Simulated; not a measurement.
C2H7PSi2, SMILES C#C[SiH2][SiH2]P, vertical spin-state energies

Computed with the DFT code, driven from Python.

Input file `c2h7psi2.xyz`:
```text
12

C     2.45120    1.13340   -1.00230
C     1.86090    0.38600   -0.26410
Si    0.96730   -0.73800    0.84620
Si   -1.17150   -0.83610    0.21640
P    -2.03520    1.19410    0.26780
H     2.96930    1.78990   -1.65070
H     1.04780   -0.23140    2.22400
H     1.56380   -2.07980    0.77460
H    -1.25140   -1.36610   -1.15270
H    -1.91660   -1.71330    1.13120
H    -3.20710    0.81660   -0.50300
H    -1.27860    1.64480   -0.88750
```

Notebook, run cell by cell (the value of a cell's last expression is shown):

In [1]:
```python
from dataclasses import dataclass

import dft
```

In [2]:
```python
@dataclass(frozen=True)
class RunConfig:
    basis_set: str = 'cc-pVDZ'
    xc: str = 'HF'
```

In [3]:
```python
settings = RunConfig()
```

In [4]:
```python
geometry = dft.Crystal.molecule_from_extxyz('c2h7psi2.xyz')
```

In [5]:
```python
calculation = geometry.calculation()
calculation = calculation.basis(gaussian=settings.basis_set)
calculation = calculation.functional(settings.xc).scf(lower_state_search='off')
found = {}
for unpaired in [0, 2]:
    r = calculation.spin('collinear', total=unpaired).run(threads=1, backend='cpu').report
    s = unpaired / 2
    found[unpaired] = r['free_energy_ev']
    print(f'2S+1 = {unpaired + 1}: E = {found[unpaired]:.5f} eV, <S^2> = {abs(r["mean_field"]["state"]["spin_squared"]):.3f} (pure state {s * (s + 1):.2f})')
lowest = min(found, key=found.get)
for unpaired, e in found.items():
    print(f'multiplicity {unpaired + 1}: {23.060548 * (e - found[lowest]):.1f} kcal/mol above the lowest')
```
```text
2S+1 = 1: E = -27166.55931 eV, <S^2> = 0.000 (pure state 0.00)
2S+1 = 3: E = -27161.19798 eV, <S^2> = 2.016 (pure state 2.00)
multiplicity 1: 0.0 kcal/mol above the lowest
multiplicity 3: 123.6 kcal/mol above the lowest
```

In order: multiplicity 1 (+0.00 eV) and multiplicity 3 (+5.36 eV), all at the one geometry.

Notes:
- These settings explore the input space; basis and method may be short of convergence.
- The geometry is a force-field or estimated start, not a minimum of this method, and the basis set is short of its limit. All parts are taken at fixed geometry, without zero-point energy.
- Hartree-Fock leaves correlation out, so it favours high-spin states too much.
- Run time: 7.5 s on 1 thread of Arm Neoverse V1 (shared host), peak memory 0.39 GiB.

(Lines on the test bed's own set-up are left out of the output.)
